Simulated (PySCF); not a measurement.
**From one method to the next for SbO⁺**

What do other methods print for SbO⁺?

Computed with PySCF 2.14.0. Level: each script names its method and basis.

7 further runs of the same task are left out: 1 for a known fault of the program, 6 that didn't finish.

## (1) Where the work starts

SbO⁺: 2 atoms, charge 1, spin multiplicity 1.

Bond lengths: Sb1–O2 1.962 Å.

## (2) Base script

input.py

```python
from pyscf import gto, scf, mp

mol = gto.M(
    atom='Sb 0 0 0; O 0 0 1.962',
    basis='x2c-svpall',
    charge=1,
    spin=0,
    verbose=4,
)
mf = scf.RHF(mol)
mf = mf.sfx2c1e()
mf.kernel()
mp.MP2(mf, frozen=19).kernel()
mf.dip_moment()
print('orbital energies (hartree):', mf.mo_energy[..., max(0, mol.nelec[1]-3):mol.nelec[0]+3].round(4))
```

The run is started by

```sh
$ OMP_NUM_THREADS=1 python input.py
```

Output:

```text
PySCF version 2.14.0

[INPUT] verbose = 4
[INPUT] num. atoms = 2
[INPUT] num. electrons = 58
[INPUT] charge = 1
[INPUT] spin (= nelec alpha-beta = 2S) = 0
[INPUT] symmetry False subgroup None
[INPUT] Mole.unit = angstrom
[INPUT] Symbol           X                Y                Z      unit          X                Y                Z       unit  Magmom
[INPUT]  1 Sb     0.000000000000   0.000000000000   0.000000000000 AA    0.000000000000   0.000000000000   0.000000000000 Bohr   0.0
[INPUT]  2 O      0.000000000000   0.000000000000   1.962000000000 AA    0.000000000000   0.000000000000   3.707642656397 Bohr   0.0

nuclear repulsion = 110.04296740844
number of shells = 6
number of NR pGTOs = 129
number of NR cGTOs = 50
basis = x2c-svpall
ecp = {}

******** <class 'pyscf.x2c.sfx2c1e.sfX2C1eRHF'> ********
method = sfX2C1eRHF
initial guess = minao
damping factor = 0
level_shift factor = 0
DIIS = <class 'pyscf.scf.diis.CDIIS'>
diis_start_cycle = 1
diis_space = 8
diis_damp = 0
SCF conv_tol = 1e-09
SCF conv_tol_grad = None
SCF max_cycles = 50
direct_scf = True
direct_scf_tol = 1e-13

******** <class 'pyscf.x2c.sfx2c1e.SpinFreeX2CHelper'> ********
approx = 1e
xuncontract = 1
Set gradient conv threshold to 3.16228e-05
Initial guess from minao.
init E= -6551.6793256141
  HOMO = -0.420646216939149  LUMO = -0.124463054250132  gap/eV = 8.05955
cycle= 1 E= -6551.58468756515  delta_E= 0.0946  |g|= 0.881  |ddm|= 1.88
  HOMO = -0.493922786967049  LUMO = -0.273047646999245  gap/eV = 6.01032
cycle= 2 E= -6550.19731061836  delta_E= 1.39  |g|= 2.44  |ddm|= 2.76
  HOMO = -0.651564922826187  LUMO = -0.322723317344113  gap/eV = 8.94824
cycle= 3 E= -6551.82539566453  delta_E= -1.63  |g|= 0.0695  |ddm|=  1.9
  HOMO = -0.667714016787416  LUMO = -0.291120764410806  gap/eV = 10.24762
cycle= 4 E= -6551.8276569516  delta_E= -0.00226  |g|= 0.0246  |ddm|= 0.151
  HOMO = -0.674467863124865  LUMO = -0.288019630147824  gap/eV = 10.51579
cycle= 5 E= -6551.82801348834  delta_E= -0.000357  |g|= 0.007  |ddm|= 0.0509
  HOMO = -0.673984431118128  LUMO = -0.287765510460728  gap/eV = 10.50955
cycle= 6 E= -6551.82808086934  delta_E= -6.74e-05  |g|= 0.00617  |ddm|= 0.0202
  HOMO = -0.674117469243767  LUMO = -0.288242486259073  gap/eV = 10.50019
cycle= 7 E= -6551.82813346304  delta_E= -5.26e-05  |g|= 0.003  |ddm|= 0.0251
  HOMO = -0.674320761640066  LUMO = -0.288101442480026  gap/eV = 10.50956
cycle= 8 E= -6551.82814573209  delta_E= -1.23e-05  |g|= 0.000674  |ddm|= 0.0184
  HOMO = -0.674410583432109  LUMO = -0.288104730082332  gap/eV = 10.51192
cycle= 9 E= -6551.82814584004  delta_E= -1.08e-07  |g|= 0.00019  |ddm|= 0.000908
  HOMO = -0.674417089314102  LUMO = -0.288104277255931  gap/eV = 10.51211
cycle= 10 E= -6551.82814584975  delta_E= -9.71e-09  |g|= 5.49e-06  |ddm|= 0.000271
  HOMO = -0.67441546361276  LUMO = -0.288104290635579  gap/eV = 10.51206
cycle= 11 E= -6551.82814584977  delta_E= -1.64e-11  |g|= 9.34e-07  |ddm|= 2.2e-05
  HOMO = -0.674415451125129  LUMO = -0.288104215047589  gap/eV = 10.51206
Extra cycle  E= -6551.82814584976  delta_E= 4.55e-12  |g|= 6.09e-07  |ddm|= 2.36e-06
converged SCF energy = -6551.82814584976

******** <class 'pyscf.mp.mp2.RMP2'> ********
nocc = 10, nmo = 31
frozen orbitals 19
E(RMP2) = -6552.19064272254  E_corr = -0.362496872776751
E(SCS-RMP2) = -6552.17289308482  E_corr = -0.344747235054605
E_corr(same-spin) = -0.104133475704804
E_corr(oppo-spin) = -0.258363397071947
Dipole moment(X, Y, Z, Debye):  0.00000, -0.00000, -4.21343
orbital energies (hartree): [-0.6944 -0.6744 -0.6744 -0.2881 -0.2881 -0.1353]
```

Run time: 1.7 s. Hardware: 1 thread of Arm Neoverse V1, shared host; peak memory 0.13 GiB.

In short: E(SCF) = -6551.828146 Eh, 11 cycles, E(MP2) − E(SCF) = -0.36250 Eh.

The bond length is a typed value, not an optimised one. The dipole of an ion depends on the origin.

## (3) Stability test

Run 1 changes step after the SCF: mp2 → stability.

Edit input.py of step 2 so:

```diff
@@ -1,2 +1,2 @@
-from pyscf import gto, scf, mp
+from pyscf import gto, scf
 
@@ -12,3 +12,3 @@
 mf.kernel()
-mp.MP2(mf, frozen=19).kernel()
+mf.stability(internal=True, external=True)
 mf.dip_moment()
```

The run is started by

```sh
$ OMP_NUM_THREADS=1 python input.py
```

Output:

```text
PySCF version 2.14.0

[INPUT] verbose = 4
[INPUT] num. atoms = 2
[INPUT] num. electrons = 58
[INPUT] charge = 1
[INPUT] spin (= nelec alpha-beta = 2S) = 0
[INPUT] symmetry False subgroup None
[INPUT] Mole.unit = angstrom
[INPUT] Symbol           X                Y                Z      unit          X                Y                Z       unit  Magmom
[INPUT]  1 Sb     0.000000000000   0.000000000000   0.000000000000 AA    0.000000000000   0.000000000000   0.000000000000 Bohr   0.0
[INPUT]  2 O      0.000000000000   0.000000000000   1.962000000000 AA    0.000000000000   0.000000000000   3.707642656397 Bohr   0.0

nuclear repulsion = 110.04296740844
number of shells = 6
number of NR pGTOs = 129
number of NR cGTOs = 50
basis = x2c-svpall
ecp = {}

******** <class 'pyscf.x2c.sfx2c1e.sfX2C1eRHF'> ********
method = sfX2C1eRHF
initial guess = minao
damping factor = 0
level_shift factor = 0
DIIS = <class 'pyscf.scf.diis.CDIIS'>
diis_start_cycle = 1
diis_space = 8
diis_damp = 0
SCF conv_tol = 1e-09
SCF conv_tol_grad = None
SCF max_cycles = 50
direct_scf = True
direct_scf_tol = 1e-13

******** <class 'pyscf.x2c.sfx2c1e.SpinFreeX2CHelper'> ********
approx = 1e
xuncontract = 1
Set gradient conv threshold to 3.16228e-05
Initial guess from minao.
init E= -6551.6793256141
  HOMO = -0.420646216939149  LUMO = -0.124463054250132  gap/eV = 8.05955
cycle= 1 E= -6551.58468756515  delta_E= 0.0946  |g|= 0.881  |ddm|= 1.88
  HOMO = -0.493922786967049  LUMO = -0.273047646999245  gap/eV = 6.01032
cycle= 2 E= -6550.19731061836  delta_E= 1.39  |g|= 2.44  |ddm|= 2.76
  HOMO = -0.651564922826187  LUMO = -0.322723317344113  gap/eV = 8.94824
cycle= 3 E= -6551.82539566453  delta_E= -1.63  |g|= 0.0695  |ddm|=  1.9
  HOMO = -0.667714016787416  LUMO = -0.291120764410806  gap/eV = 10.24762
cycle= 4 E= -6551.8276569516  delta_E= -0.00226  |g|= 0.0246  |ddm|= 0.151
  HOMO = -0.674467863124865  LUMO = -0.288019630147824  gap/eV = 10.51579
cycle= 5 E= -6551.82801348834  delta_E= -0.000357  |g|= 0.007  |ddm|= 0.0509
  HOMO = -0.673984431118128  LUMO = -0.287765510460728  gap/eV = 10.50955
cycle= 6 E= -6551.82808086934  delta_E= -6.74e-05  |g|= 0.00617  |ddm|= 0.0202
  HOMO = -0.674117469243767  LUMO = -0.288242486259073  gap/eV = 10.50019
cycle= 7 E= -6551.82813346304  delta_E= -5.26e-05  |g|= 0.003  |ddm|= 0.0251
  HOMO = -0.674320761640066  LUMO = -0.288101442480026  gap/eV = 10.50956
cycle= 8 E= -6551.82814573209  delta_E= -1.23e-05  |g|= 0.000674  |ddm|= 0.0184
  HOMO = -0.674410583432109  LUMO = -0.288104730082332  gap/eV = 10.51192
cycle= 9 E= -6551.82814584004  delta_E= -1.08e-07  |g|= 0.00019  |ddm|= 0.000908
  HOMO = -0.674417089314102  LUMO = -0.288104277255931  gap/eV = 10.51211
cycle= 10 E= -6551.82814584975  delta_E= -9.71e-09  |g|= 5.49e-06  |ddm|= 0.000271
  HOMO = -0.67441546361276  LUMO = -0.288104290635579  gap/eV = 10.51206
cycle= 11 E= -6551.82814584977  delta_E= -1.64e-11  |g|= 9.34e-07  |ddm|= 2.2e-05
  HOMO = -0.674415451125129  LUMO = -0.288104215047589  gap/eV = 10.51206
Extra cycle  E= -6551.82814584976  delta_E= 4.55e-12  |g|= 6.09e-07  |ddm|= 2.36e-06
converged SCF energy = -6551.82814584976
rhf_internal: lowest eigs of H = [0.15556446 0.15556886 0.37434878]
<class 'pyscf.x2c.sfx2c1e.sfX2C1eRHF'> wavefunction is stable in the internal stability analysis
rhf_real2complex: lowest eigs of H = [0.00477417 0.06133884 0.06134857]
<class 'pyscf.x2c.sfx2c1e.sfX2C1eRHF'> wavefunction is stable in the real -> complex stability analysis
rhf_external: lowest eigs of H = [-0.09886028 -0.04854556 -0.04854206]
<class 'pyscf.x2c.sfx2c1e.sfX2C1eRHF'> wavefunction has an RHF/RKS -> UHF/UKS instability
Dipole moment(X, Y, Z, Debye):  0.00000, -0.00000, -4.21343
orbital energies (hartree): [-0.6944 -0.6744 -0.6744 -0.2881 -0.2881 -0.1353]
```

It took 2.1 s on 1 thread of Arm Neoverse V1, shared host; peak memory 0.14 GiB.

This run: E(SCF) = -6551.828146 Eh (no change), 11 cycles, internal stable; real -> complex stable; RHF/RKS -> UHF/UKS unstable.

## (4) Gradient

Run 2 changes step after the SCF: mp2 → gradient.

Edit input.py of step 2 so:

```diff
@@ -1,2 +1,2 @@
-from pyscf import gto, scf, mp
+from pyscf import gto, scf
 
@@ -12,3 +12,3 @@
 mf.kernel()
-mp.MP2(mf, frozen=19).kernel()
+mf.nuc_grad_method().kernel()
 mf.dip_moment()
```

The run is started by

```sh
$ OMP_NUM_THREADS=1 python input.py
```

Output:

```text
PySCF version 2.14.0

[INPUT] verbose = 4
[INPUT] num. atoms = 2
[INPUT] num. electrons = 58
[INPUT] charge = 1
[INPUT] spin (= nelec alpha-beta = 2S) = 0
[INPUT] symmetry False subgroup None
[INPUT] Mole.unit = angstrom
[INPUT] Symbol           X                Y                Z      unit          X                Y                Z       unit  Magmom
[INPUT]  1 Sb     0.000000000000   0.000000000000   0.000000000000 AA    0.000000000000   0.000000000000   0.000000000000 Bohr   0.0
[INPUT]  2 O      0.000000000000   0.000000000000   1.962000000000 AA    0.000000000000   0.000000000000   3.707642656397 Bohr   0.0

nuclear repulsion = 110.04296740844
number of shells = 6
number of NR pGTOs = 129
number of NR cGTOs = 50
basis = x2c-svpall
ecp = {}

******** <class 'pyscf.x2c.sfx2c1e.sfX2C1eRHF'> ********
method = sfX2C1eRHF
initial guess = minao
damping factor = 0
level_shift factor = 0
DIIS = <class 'pyscf.scf.diis.CDIIS'>
diis_start_cycle = 1
diis_space = 8
diis_damp = 0
SCF conv_tol = 1e-09
SCF conv_tol_grad = None
SCF max_cycles = 50
direct_scf = True
direct_scf_tol = 1e-13

******** <class 'pyscf.x2c.sfx2c1e.SpinFreeX2CHelper'> ********
approx = 1e
xuncontract = 1
Set gradient conv threshold to 3.16228e-05
Initial guess from minao.
init E= -6551.6793256141
  HOMO = -0.420646216939149  LUMO = -0.124463054250132  gap/eV = 8.05955
cycle= 1 E= -6551.58468756515  delta_E= 0.0946  |g|= 0.881  |ddm|= 1.88
  HOMO = -0.493922786967049  LUMO = -0.273047646999245  gap/eV = 6.01032
cycle= 2 E= -6550.19731061836  delta_E= 1.39  |g|= 2.44  |ddm|= 2.76
  HOMO = -0.651564922826187  LUMO = -0.322723317344113  gap/eV = 8.94824
cycle= 3 E= -6551.82539566453  delta_E= -1.63  |g|= 0.0695  |ddm|=  1.9
  HOMO = -0.667714016787416  LUMO = -0.291120764410806  gap/eV = 10.24762
cycle= 4 E= -6551.8276569516  delta_E= -0.00226  |g|= 0.0246  |ddm|= 0.151
  HOMO = -0.674467863124865  LUMO = -0.288019630147824  gap/eV = 10.51579
cycle= 5 E= -6551.82801348834  delta_E= -0.000357  |g|= 0.007  |ddm|= 0.0509
  HOMO = -0.673984431118128  LUMO = -0.287765510460728  gap/eV = 10.50955
cycle= 6 E= -6551.82808086934  delta_E= -6.74e-05  |g|= 0.00617  |ddm|= 0.0202
  HOMO = -0.674117469243767  LUMO = -0.288242486259073  gap/eV = 10.50019
cycle= 7 E= -6551.82813346304  delta_E= -5.26e-05  |g|= 0.003  |ddm|= 0.0251
  HOMO = -0.674320761640066  LUMO = -0.288101442480026  gap/eV = 10.50956
cycle= 8 E= -6551.82814573209  delta_E= -1.23e-05  |g|= 0.000674  |ddm|= 0.0184
  HOMO = -0.674410583432109  LUMO = -0.288104730082332  gap/eV = 10.51192
cycle= 9 E= -6551.82814584004  delta_E= -1.08e-07  |g|= 0.00019  |ddm|= 0.000908
  HOMO = -0.674417089314102  LUMO = -0.288104277255931  gap/eV = 10.51211
cycle= 10 E= -6551.82814584975  delta_E= -9.71e-09  |g|= 5.49e-06  |ddm|= 0.000271
  HOMO = -0.67441546361276  LUMO = -0.288104290635579  gap/eV = 10.51206
cycle= 11 E= -6551.82814584977  delta_E= -1.64e-11  |g|= 9.34e-07  |ddm|= 2.2e-05
  HOMO = -0.674415451125129  LUMO = -0.288104215047589  gap/eV = 10.51206
Extra cycle  E= -6551.82814584976  delta_E= 4.55e-12  |g|= 6.09e-07  |ddm|= 2.36e-06
converged SCF energy = -6551.82814584976

******** <class 'pyscf.grad.rhf.Gradients'> for <class 'pyscf.x2c.sfx2c1e.sfX2C1eRHF'> ********
unit = Eh/Bohr
--------------- sfX2C1eRHF gradients ---------------
         x                y                z
0 Sb     0.0000000000    -0.0000000000    -0.1588042010
1 O    -0.0000000000     0.0000000000     0.1588042010
----------------------------------------------
Dipole moment(X, Y, Z, Debye):  0.00000, -0.00000, -4.21343
orbital energies (hartree): [-0.6944 -0.6744 -0.6744 -0.2881 -0.2881 -0.1353]
```

It took 5 s on 1 thread of Arm Neoverse V1, shared host; peak memory 0.15 GiB.

Result: E(SCF) = -6551.828146 Eh (no change), 11 cycles, gradient on the second atom 0.1588 Eh/bohr.

## (5) Polarisability

Run 3 changes step after the SCF: mp2 → polarizability.

Edit input.py of step 2 so:

```diff
@@ -1,2 +1,3 @@
-from pyscf import gto, scf, mp
+from pyscf import gto, scf
+from pyscf.prop.polarizability import rhf as pol
 
@@ -12,3 +13,4 @@
 mf.kernel()
-mp.MP2(mf, frozen=19).kernel()
+print('polarizability (a.u.)')
+print(pol.Polarizability(mf).polarizability().round(4))
 mf.dip_moment()
```

The run is started by

```sh
$ OMP_NUM_THREADS=1 python input.py
```

Output:

```text
PySCF version 2.14.0

[INPUT] verbose = 4
[INPUT] num. atoms = 2
[INPUT] num. electrons = 58
[INPUT] charge = 1
[INPUT] spin (= nelec alpha-beta = 2S) = 0
[INPUT] symmetry False subgroup None
[INPUT] Mole.unit = angstrom
[INPUT] Symbol           X                Y                Z      unit          X                Y                Z       unit  Magmom
[INPUT]  1 Sb     0.000000000000   0.000000000000   0.000000000000 AA    0.000000000000   0.000000000000   0.000000000000 Bohr   0.0
[INPUT]  2 O      0.000000000000   0.000000000000   1.962000000000 AA    0.000000000000   0.000000000000   3.707642656397 Bohr   0.0

nuclear repulsion = 110.04296740844
number of shells = 6
number of NR pGTOs = 129
number of NR cGTOs = 50
basis = x2c-svpall
ecp = {}

******** <class 'pyscf.x2c.sfx2c1e.sfX2C1eRHF'> ********
method = sfX2C1eRHF
initial guess = minao
damping factor = 0
level_shift factor = 0
DIIS = <class 'pyscf.scf.diis.CDIIS'>
diis_start_cycle = 1
diis_space = 8
diis_damp = 0
SCF conv_tol = 1e-09
SCF conv_tol_grad = None
SCF max_cycles = 50
direct_scf = True
direct_scf_tol = 1e-13

******** <class 'pyscf.x2c.sfx2c1e.SpinFreeX2CHelper'> ********
approx = 1e
xuncontract = 1
Set gradient conv threshold to 3.16228e-05
Initial guess from minao.
init E= -6551.6793256141
  HOMO = -0.420646216939149  LUMO = -0.124463054250132  gap/eV = 8.05955
cycle= 1 E= -6551.58468756515  delta_E= 0.0946  |g|= 0.881  |ddm|= 1.88
  HOMO = -0.493922786967049  LUMO = -0.273047646999245  gap/eV = 6.01032
cycle= 2 E= -6550.19731061836  delta_E= 1.39  |g|= 2.44  |ddm|= 2.76
  HOMO = -0.651564922826187  LUMO = -0.322723317344113  gap/eV = 8.94824
cycle= 3 E= -6551.82539566453  delta_E= -1.63  |g|= 0.0695  |ddm|=  1.9
  HOMO = -0.667714016787416  LUMO = -0.291120764410806  gap/eV = 10.24762
cycle= 4 E= -6551.8276569516  delta_E= -0.00226  |g|= 0.0246  |ddm|= 0.151
  HOMO = -0.674467863124865  LUMO = -0.288019630147824  gap/eV = 10.51579
cycle= 5 E= -6551.82801348834  delta_E= -0.000357  |g|= 0.007  |ddm|= 0.0509
  HOMO = -0.673984431118128  LUMO = -0.287765510460728  gap/eV = 10.50955
cycle= 6 E= -6551.82808086934  delta_E= -6.74e-05  |g|= 0.00617  |ddm|= 0.0202
  HOMO = -0.674117469243767  LUMO = -0.288242486259073  gap/eV = 10.50019
cycle= 7 E= -6551.82813346304  delta_E= -5.26e-05  |g|= 0.003  |ddm|= 0.0251
  HOMO = -0.674320761640066  LUMO = -0.288101442480026  gap/eV = 10.50956
cycle= 8 E= -6551.82814573209  delta_E= -1.23e-05  |g|= 0.000674  |ddm|= 0.0184
  HOMO = -0.674410583432109  LUMO = -0.288104730082332  gap/eV = 10.51192
cycle= 9 E= -6551.82814584004  delta_E= -1.08e-07  |g|= 0.00019  |ddm|= 0.000908
  HOMO = -0.674417089314102  LUMO = -0.288104277255931  gap/eV = 10.51211
cycle= 10 E= -6551.82814584975  delta_E= -9.71e-09  |g|= 5.49e-06  |ddm|= 0.000271
  HOMO = -0.67441546361276  LUMO = -0.288104290635579  gap/eV = 10.51206
cycle= 11 E= -6551.82814584977  delta_E= -1.64e-11  |g|= 9.34e-07  |ddm|= 2.2e-05
  HOMO = -0.674415451125129  LUMO = -0.288104215047589  gap/eV = 10.51206
Extra cycle  E= -6551.82814584976  delta_E= 4.55e-12  |g|= 6.09e-07  |ddm|= 2.36e-06
converged SCF energy = -6551.82814584976
polarizability (a.u.)
Isotropic polarizability 26.1915645454
Polarizability anisotropy 17.4576460357
[[20.3723 -0.      0.    ]
 [-0.     20.3723  0.    ]
 [ 0.      0.     37.83  ]]
Dipole moment(X, Y, Z, Debye):  0.00000, -0.00000, -4.21343
orbital energies (hartree): [-0.6944 -0.6744 -0.6744 -0.2881 -0.2881 -0.1353]
```

It took 1.6 s on 1 thread of Arm Neoverse V1, shared host.

Result: E(SCF) = -6551.828146 Eh (no change), 11 cycles, α(xx, yy, zz) = 20.4, 20.4, 37.8 bohr³.

## (6) Frequency run

Run 4 changes step after the SCF: mp2 → frequency.

Edit input.py of step 2 so:

```diff
@@ -1,2 +1,3 @@
-from pyscf import gto, scf, mp
+from pyscf import gto, scf
+from pyscf.hessian import thermo
 
@@ -12,3 +13,4 @@
 mf.kernel()
-mp.MP2(mf, frozen=19).kernel()
+hess = mf.Hessian().kernel()
+print('wavenumber (cm^-1) =', thermo.harmonic_analysis(mol, hess)['freq_wavenumber'].round(1))
 mf.dip_moment()
```

The run is started by

```sh
$ OMP_NUM_THREADS=1 python input.py
```

Output:

```text
PySCF version 2.14.0

[INPUT] verbose = 4
[INPUT] num. atoms = 2
[INPUT] num. electrons = 58
[INPUT] charge = 1
[INPUT] spin (= nelec alpha-beta = 2S) = 0
[INPUT] symmetry False subgroup None
[INPUT] Mole.unit = angstrom
[INPUT] Symbol           X                Y                Z      unit          X                Y                Z       unit  Magmom
[INPUT]  1 Sb     0.000000000000   0.000000000000   0.000000000000 AA    0.000000000000   0.000000000000   0.000000000000 Bohr   0.0
[INPUT]  2 O      0.000000000000   0.000000000000   1.962000000000 AA    0.000000000000   0.000000000000   3.707642656397 Bohr   0.0

nuclear repulsion = 110.04296740844
number of shells = 6
number of NR pGTOs = 129
number of NR cGTOs = 50
basis = x2c-svpall
ecp = {}

******** <class 'pyscf.x2c.sfx2c1e.sfX2C1eRHF'> ********
method = sfX2C1eRHF
initial guess = minao
damping factor = 0
level_shift factor = 0
DIIS = <class 'pyscf.scf.diis.CDIIS'>
diis_start_cycle = 1
diis_space = 8
diis_damp = 0
SCF conv_tol = 1e-09
SCF conv_tol_grad = None
SCF max_cycles = 50
direct_scf = True
direct_scf_tol = 1e-13

******** <class 'pyscf.x2c.sfx2c1e.SpinFreeX2CHelper'> ********
approx = 1e
xuncontract = 1
Set gradient conv threshold to 3.16228e-05
Initial guess from minao.
init E= -6551.6793256141
  HOMO = -0.420646216939149  LUMO = -0.124463054250132  gap/eV = 8.05955
cycle= 1 E= -6551.58468756515  delta_E= 0.0946  |g|= 0.881  |ddm|= 1.88
  HOMO = -0.493922786967049  LUMO = -0.273047646999245  gap/eV = 6.01032
cycle= 2 E= -6550.19731061836  delta_E= 1.39  |g|= 2.44  |ddm|= 2.76
  HOMO = -0.651564922826187  LUMO = -0.322723317344113  gap/eV = 8.94824
cycle= 3 E= -6551.82539566453  delta_E= -1.63  |g|= 0.0695  |ddm|=  1.9
  HOMO = -0.667714016787416  LUMO = -0.291120764410806  gap/eV = 10.24762
cycle= 4 E= -6551.8276569516  delta_E= -0.00226  |g|= 0.0246  |ddm|= 0.151
  HOMO = -0.674467863124865  LUMO = -0.288019630147824  gap/eV = 10.51579
cycle= 5 E= -6551.82801348834  delta_E= -0.000357  |g|= 0.007  |ddm|= 0.0509
  HOMO = -0.673984431118128  LUMO = -0.287765510460728  gap/eV = 10.50955
cycle= 6 E= -6551.82808086934  delta_E= -6.74e-05  |g|= 0.00617  |ddm|= 0.0202
  HOMO = -0.674117469243767  LUMO = -0.288242486259073  gap/eV = 10.50019
cycle= 7 E= -6551.82813346304  delta_E= -5.26e-05  |g|= 0.003  |ddm|= 0.0251
  HOMO = -0.674320761640066  LUMO = -0.288101442480026  gap/eV = 10.50956
cycle= 8 E= -6551.82814573209  delta_E= -1.23e-05  |g|= 0.000674  |ddm|= 0.0184
  HOMO = -0.674410583432109  LUMO = -0.288104730082332  gap/eV = 10.51192
cycle= 9 E= -6551.82814584004  delta_E= -1.08e-07  |g|= 0.00019  |ddm|= 0.000908
  HOMO = -0.674417089314102  LUMO = -0.288104277255931  gap/eV = 10.51211
cycle= 10 E= -6551.82814584975  delta_E= -9.71e-09  |g|= 5.49e-06  |ddm|= 0.000271
  HOMO = -0.67441546361276  LUMO = -0.288104290635579  gap/eV = 10.51206
cycle= 11 E= -6551.82814584977  delta_E= -1.64e-11  |g|= 9.34e-07  |ddm|= 2.2e-05
  HOMO = -0.674415451125129  LUMO = -0.288104215047589  gap/eV = 10.51206
Extra cycle  E= -6551.82814584976  delta_E= 4.55e-12  |g|= 6.09e-07  |ddm|= 2.36e-06
converged SCF energy = -6551.82814584976
wavenumber (cm^-1) = [559.5]
Dipole moment(X, Y, Z, Debye):  0.00000, -0.00000, -4.21343
orbital energies (hartree): [-0.6944 -0.6744 -0.6744 -0.2881 -0.2881 -0.1353]
```

It took 27 s on 1 thread of Arm Neoverse V1, shared host; peak memory 0.19 GiB.

Result: E(SCF) = -6551.828146 Eh (no change), 11 cycles, wavenumbers 560 cm⁻¹.

The bond length is a typed value, not an optimised one, so the wavenumber is not that of the minimum.

(Continued in part 2 of 3.)
